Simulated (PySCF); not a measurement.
# C6H8O: runs on many settings, part 2 of 2

PySCF 2.14.0. Atoms count from 0.

### 6 Spin-spin couplings: X3LYP/STO-3G

Job settings and geometry (Å):

```
{"job": {"kind": "j", "xc": "X3LYP", "basis": "STO-3G", "grid": 3}, "charge": 0, "multiplicity": 1}
C     -2.403453     2.459530    -0.434433
C     -1.817035     1.434664    -0.223158
C     -1.104065     0.226143     0.023360
C     -1.758870    -0.895237     0.332572
O      0.240617     0.392355    -0.099039
C      1.064341    -0.731594     0.121107
C      2.508218    -0.297703    -0.071075
H     -2.933777     3.346464    -0.615863
H     -1.267099    -1.830245     0.526374
H     -2.830832    -0.885185     0.395864
H      0.912456    -1.113151     1.140941
H      0.807284    -1.529630    -0.590115
H      3.172423    -1.141699     0.091222
H      2.754853     0.492608     0.632467
H      2.650526     0.080667    -1.079481
```

With the program's defaults for keys left out, this is: X3LYP/STO-3G indirect spin-spin coupling, non-relativistic, gas phase.

Output:

```text
coarse grid: 12568 points
cycle   1  E = -304.4872731033  dE =  1.145e+00  |g| = 4.349e-01  |ddm| = 5.196e+00
cycle   2  E = -304.4610071810  dE =  2.627e-02  |g| = 5.571e-01  |ddm| = 1.226e+00
cycle   3  E = -304.5450854632  dE = -8.408e-02  |g| = 1.019e-01  |ddm| = 7.302e-01
cycle   4  E = -304.5477532362  dE = -2.668e-03  |g| = 4.664e-02  |ddm| = 1.985e-01
cycle   5  E = -304.5484771887  dE = -7.240e-04  |g| = 7.638e-03  |ddm| = 7.235e-02
cycle   6  E = -304.5484948466  dE = -1.766e-05  |g| = 2.318e-03  |ddm| = 1.109e-02
cycle   7  E = -304.5484958958  dE = -1.049e-06  |g| = 1.413e-03  |ddm| = 3.555e-03
final grid: 177256 points
cycle   8  E = -304.5233445995  dE = -4.172e-06  |g| = 4.891e-03  |ddm| = 1.362e-02
cycle   9  E = -304.5233277727  dE =  1.683e-05  |g| = 9.159e-03  |ddm| = 1.489e-02
cycle  10  E = -304.5233509521  dE = -2.318e-05  |g| = 1.664e-03  |ddm| = 1.055e-02
cycle  11  E = -304.5233517140  dE = -7.619e-07  |g| = 2.752e-04  |ddm| = 1.899e-03
cycle  12  E = -304.5233517367  dE = -2.272e-08  |g| = 7.860e-05  |ddm| = 4.459e-04
cycle  13  E = -304.5233517386  dE = -1.907e-09  |g| = 1.693e-05  |ddm| = 1.216e-04
cycle  14  E = -304.5233517387  dE = -8.936e-11  |g| = 4.937e-06  |ddm| = 2.632e-05
converged SCF energy = -304.5233517387

Indirect spin-spin couplings (Hz)
  i      j    bonds     total        FC       PSO       DSO        SD
  0 C    1 C    1    127.000   119.738     7.096     0.166         -
  0 C    2 C    2      2.879     3.044    -0.056    -0.109         -
  0 C    3 C    3      4.348     4.928    -0.495    -0.085         -
  0 C    4 O    3     -1.139    -1.490     0.319     0.032         -
  0 C    5 C    4      0.354     0.428     0.004    -0.078         -
  0 C    7 H    1    195.493   196.456    -1.711     0.748         -
  0 C    8 H    4     -0.770    -0.277    -0.080    -0.414         -
  0 C    9 H    4     -1.965    -1.594    -0.237    -0.135         -
  0 C   10 H    5     -0.500    -0.263     0.028    -0.265         -
  0 C   11 H    5     -0.500    -0.263     0.028    -0.265         -
  1 C    2 C    1     66.428    67.859    -1.765     0.334         -
  1 C    3 C    2     -3.707    -3.828     0.129    -0.008         -
  1 C    4 O    2     -7.176    -7.065    -0.084    -0.027         -
  1 C    5 C    3      2.524     2.572     0.031    -0.078         -
  1 C    6 C    4     -0.157    -0.127     0.014    -0.044         -
  1 C    7 H    2     18.098    15.473     3.767    -1.143         -
  1 C    8 H    3      8.298     8.626     0.126    -0.455         -
  1 C    9 H    3      4.450     4.207     0.103     0.140         -
  1 C   10 H    4     -0.244    -0.097     0.091    -0.238         -
  1 C   11 H    4     -0.243    -0.096     0.091    -0.238         -
  2 C    3 C    1     56.899    62.952    -6.323     0.270         -
  2 C    4 O    1     21.654    18.313     3.546    -0.204         -
  2 C    5 C    2     -1.331    -1.166    -0.153    -0.012         -
  2 C    6 C    3      2.253     2.323     0.012    -0.081         -
  2 C    7 H    3      3.389     3.829    -0.019    -0.422         -
  2 C    8 H    2     -6.498    -4.986    -1.212    -0.300         -
  2 C    9 H    2     -4.189    -2.714    -1.205    -0.270         -
  2 C   10 H    3     -0.207    -0.088    -0.162     0.044         -
  2 C   11 H    3     -0.210    -0.091    -0.162     0.043         -
  2 C   12 H    4      0.611     0.888     0.053    -0.330         -
  2 C   13 H    4     -0.482    -0.270     0.038    -0.250         -
  2 C   14 H    4     -0.482    -0.270     0.038    -0.251         -
  3 C    4 O    2      1.096    -0.930     2.006     0.020         -
  3 C    5 C    3      1.354     1.419    -0.085     0.020         -
  3 C    6 C    4     -0.165    -0.091    -0.012    -0.061         -
  3 C    7 H    4     -3.141    -2.630    -0.194    -0.318         -
  3 C    8 H    1    133.057   132.505    -0.356     0.908         -
  3 C    9 H    1    136.494   136.011    -0.378     0.861         -
  3 C   10 H    4      1.494     1.467    -0.146     0.173         -
  3 C   11 H    4      1.493     1.466    -0.146     0.173         -
  3 C   12 H    5     -0.339    -0.138     0.003    -0.204         -
  3 C   13 H    5     -0.257    -0.011    -0.009    -0.237         -
  3 C   14 H    5     -0.257    -0.011    -0.009    -0.237         -
  4 O    5 C    1     18.134    17.150     1.156    -0.171         -
  4 O    6 C    2     -4.164    -4.116    -0.034    -0.015         -
  4 O    7 H    4      0.504     0.272     0.089     0.143         -
  4 O    8 H    3      0.765     0.234     0.507     0.024         -
  4 O    9 H    3      2.139     1.334     0.537     0.268         -
  4 O   10 H    2     -1.039    -0.901    -0.161     0.023         -
  4 O   11 H    2     -1.038    -0.900    -0.161     0.023         -
  4 O   12 H    3     -4.841    -4.984    -0.085     0.228         -
  4 O   13 H    3      0.083     0.250    -0.114    -0.053         -
  4 O   14 H    3      0.083     0.250    -0.114    -0.053         -
  5 C    6 C    1     27.866    28.404    -0.740     0.202         -
  5 C    7 H    5     -0.289    -0.038     0.010    -0.261         -
  5 C   10 H    1    110.625   109.823    -0.319     1.121         -
  5 C   11 H    1    110.636   109.834    -0.319     1.121         -
  5 C   12 H    2     -2.435    -2.384     0.068    -0.119         -
  5 C   13 H    2     -5.263    -5.125    -0.023    -0.115         -
  5 C   14 H    2     -5.265    -5.128    -0.023    -0.115         -
  6 C    7 H    6     -0.174    -0.029     0.013    -0.159         -
  6 C    8 H    5     -0.196    -0.072     0.024    -0.148         -
  6 C    9 H    5     -0.230     0.025     0.044    -0.299         -
  6 C   10 H    2     -3.734    -3.528    -0.034    -0.172         -
  6 C   11 H    2     -3.732    -3.526    -0.034    -0.172         -
  6 C   12 H    1    107.049   106.462    -0.117     0.704         -
  6 C   13 H    1    106.495   105.858    -0.096     0.733         -
  6 C   14 H    1    106.452   105.814    -0.096     0.733         -
  7 H    8 H    5     -0.462     0.786     0.085    -1.333         -
  7 H    9 H    5      0.225     1.050    -0.061    -0.764         -
  7 H   10 H    6     -0.701     0.125     0.097    -0.924         -
  7 H   11 H    6     -0.701     0.125     0.097    -0.923         -
  7 H   12 H    7     -0.668    -0.038     0.102    -0.732         -
  7 H   13 H    7     -0.433    -0.001     0.027    -0.458         -
  7 H   14 H    7     -0.433    -0.001     0.027    -0.458         -
  8 H    9 H    2     -7.388    -4.928     0.739    -3.200         -
  8 H   10 H    5      0.655    -0.971    -0.437     2.062         -
  8 H   11 H    5      0.658    -0.969    -0.437     2.065         -
  8 H   13 H    6     -0.575     0.024     0.169    -0.768         -
  8 H   14 H    6     -0.574     0.024     0.169    -0.768         -
  9 H   10 H    5     -1.742    -0.823     0.132    -1.051         -
  9 H   11 H    5     -1.743    -0.823     0.132    -1.052         -
  9 H   12 H    6     -0.665     0.156     0.184    -1.005         -
  9 H   13 H    6     -0.852     0.027     0.180    -1.059         -
  9 H   14 H    6     -0.852     0.027     0.180    -1.059         -
 10 H   11 H    2     -9.678    -8.359     0.373    -1.691         -
 10 H   12 H    3      1.121     1.468     0.043    -0.390         -
 10 H   13 H    3      2.362     2.700     0.034    -0.372         -
 10 H   14 H    3      9.196    11.415     0.573    -2.792         -
 11 H   12 H    3      1.121     1.467     0.043    -0.389         -
 11 H   13 H    3      9.195    11.414     0.573    -2.792         -
 11 H   14 H    3      2.363     2.700     0.034    -0.371         -
 12 H   13 H    2    -13.997   -11.959     0.619    -2.658         -
 12 H   14 H    2    -14.010   -11.973     0.619    -2.656         -
 13 H   14 H    2    -13.582   -11.699     0.605    -2.488         -
```

Wall time 3.7 s (1 thread of Intel Xeon 6975P-C, shared host); peak memory 0.67 GiB.

This basis has no tight s functions, so the Fermi-contact terms are rough.

Key values: J(C0,H7) 195.5 Hz, J(C3,H9) 136.5 Hz, J(C3,H8) 133.1 Hz (means over like pairs).

### 7 Side by side: spin-spin couplings

Couplings (Hz), each a mean over the pairs like the one named, with basis size and wall time:

```tsv
run	C0–H7	C3–H9	C3–H8	C0–C1	C5–H10	C6–H12	C1–C2	functions	time
X3LYP/6-31++G** in dimethylsulfoxide	249.0	181.0	176.0	172.9	162.5	145.1	108.4	174	17 s
X3LYP/STO-3G	195.5	136.5	133.1	127.0	110.6	106.7	66.4	43	3.7 s
```

### 8 Results

The summary covers parts 1 to 2.

| quantity | value |
| --- | --- |
| 13C shifts against TMS (HCTH407/pcSseg-1) | 145.8, 92.0, 82.2, 76.0, 67.2, 17.4 ppm |
| 1H shifts against TMS (HCTH407/pcSseg-1, means over atoms taken as alike) | 4.76, 4.29, 3.80, 2.19, 1.41 ppm |
| 17O shifts against H2O (HCTH407/pcSseg-1) | 163.8 ppm |
| largest coupling of the table (X3LYP/6-31++G**) | 1J(C,H) C0–H7, 249.0 Hz |
| lowest singlet (LC-wPBE/def2-SVPD) | 6.16 eV (201 nm), f = 0.000 |
| brightest single state of those computed | state 12, 9.03 eV, f = 0.298 |
| range of J(C0,H7), mean over like pairs | 195.5 to 249.0 Hz |
| property runs in this session | 5, of which 0 failed and 2 gave unsound results |

Single values in the summary come from the first sound run of each kind (HCTH407/pcSseg-1; X3LYP/6-31++G**; LC-wPBE/def2-SVPD), which need not be the best level. The most deshielded carbon is C2 (alkene carbon bearing oxygen), at 145.8 ppm: an sp2 carbon further deshielded by the attached heteroatom. At HCTH407/pcSseg-1: The widest tensor belongs to C1: span 287 ppm, with a paramagnetic part of -148 ppm. In the run at X3LYP/6-31++G**, the largest coupling of the table is C0–H7, 249.0 Hz, of which the Fermi-contact term gives 250.2 Hz. Couplings across rotatable bonds belong to this one conformer; where others are populated, the observed values are averages. The first singlet state (HOMO−1→LUMO 0.71, HOMO→LUMO+4 0.08) lies at 6.16 eV and is dark; of the 12 states computed, the strongest absorption comes from state 12 at 9.03 eV (the last computed, so partners may be missing). The coupling C0–H7, as a mean over pairs of its kind, runs from 195.5 Hz (X3LYP/STO-3G) to 249.0 Hz (X3LYP/6-31++G** in dimethylsulfoxide). Couplings from bases without tight functions are rough.
